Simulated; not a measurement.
# C7H6I: the cost of one run

Program: an electronic-structure code. Level of theory: the levels named in each step. These are calculated values, not measurements.

### 1 The system as given

Bond lengths: C1–C2 1.376 Å, C2–C3 1.426 Å, C3–C4 1.369 Å, C4–C5 1.392 Å, C5–I6 2.111 Å, C5–C7 1.393 Å, C2–C8 1.425 Å, C7–C8 1.369 Å, C1–H9 1.074 Å, C1–H10 1.075 Å, C3–H11 1.080 Å, C4–H12 1.080 Å, C7–H13 1.080 Å, C8–H14 1.080 Å. Angles (14 of 21 angles, heavy atoms first): C1–C2–C3 121.5°, C1–C2–C8 121.6°, C3–C2–C8 116.9°, C2–C3–C4 121.4°, C3–C4–C5 119.7°, C4–C5–I6 119.6°, C4–C5–C7 120.8°, I6–C5–C7 119.6°, C5–C7–C8 119.7°, C2–C8–C7 121.4°, C2–C1–H9 121.3°, C2–C1–H10 121.2°, C2–C3–H11 118.7°, C4–C3–H11 120.0°.

As a file:

```xyz
14

C    -4.6357    0.3594    0.1815
C    -3.2646    0.2540    0.1300
C    -2.6174   -1.0146    0.0669
C    -1.2530   -1.1171    0.0115
C    -0.4728    0.0362    0.0223
I     1.6298   -0.1265   -0.0657
C    -1.0630    1.2968    0.0809
C    -2.4268    1.4061    0.1346
H    -5.2627   -0.5130    0.1841
H    -5.1188    1.3187    0.2304
H    -3.2257   -1.9066    0.0622
H    -0.7813   -2.0870   -0.0375
H    -0.4450    2.1822    0.0865
H    -2.8882    2.3811    0.1819
```

### 2 A rough first relaxation, PBE-D4/def2-SVP

File input.yaml:

```yaml
crystal:
  periodic: [false, false, false]
  atoms:
    - { symbol: C, position_ang: [-4.63568, 0.35941, 0.18145] }
    - { symbol: C, position_ang: [-3.26462, 0.25396, 0.12996] }
    - { symbol: C, position_ang: [-2.61736, -1.01464, 0.06685] }
    - { symbol: C, position_ang: [-1.25305, -1.11705, 0.01153] }
    - { symbol: C, position_ang: [-0.47276, 0.03623, 0.02234] }
    - { symbol: I, position_ang: [1.62977, -0.12649, -0.06568] }
    - { symbol: C, position_ang: [-1.06295, 1.29678, 0.08095] }
    - { symbol: C, position_ang: [-2.4268, 1.40609, 0.13457] }
    - { symbol: H, position_ang: [-5.26275, -0.51302, 0.18411] }
    - { symbol: H, position_ang: [-5.11875, 1.31867, 0.23043] }
    - { symbol: H, position_ang: [-3.22569, -1.90663, 0.06224] }
    - { symbol: H, position_ang: [-0.78127, -2.08704, -0.03753] }
    - { symbol: H, position_ang: [-0.44501, 2.1822, 0.0865] }
    - { symbol: H, position_ang: [-2.88817, 2.38109, 0.18189] }
total_charge: 1
basis:
  gaussian: { orbitals: def2-SVP }
hamiltonian:
  xc: pbe
  dispersion: d4
relax:
  f_tol: 0.03
  max_steps: 200
```

The run is started by

```console
dft run input.yaml --threads 4 --pin off --max-ram 10240MiB --backend cpu --events-out ev --progress --plain --runs-dir out
```

Q: Estimate wall time and peak memory on 4 threads of AMD EPYC (Zen 3), shared host.

About 27 s, with a peak of 0.24 GiB.
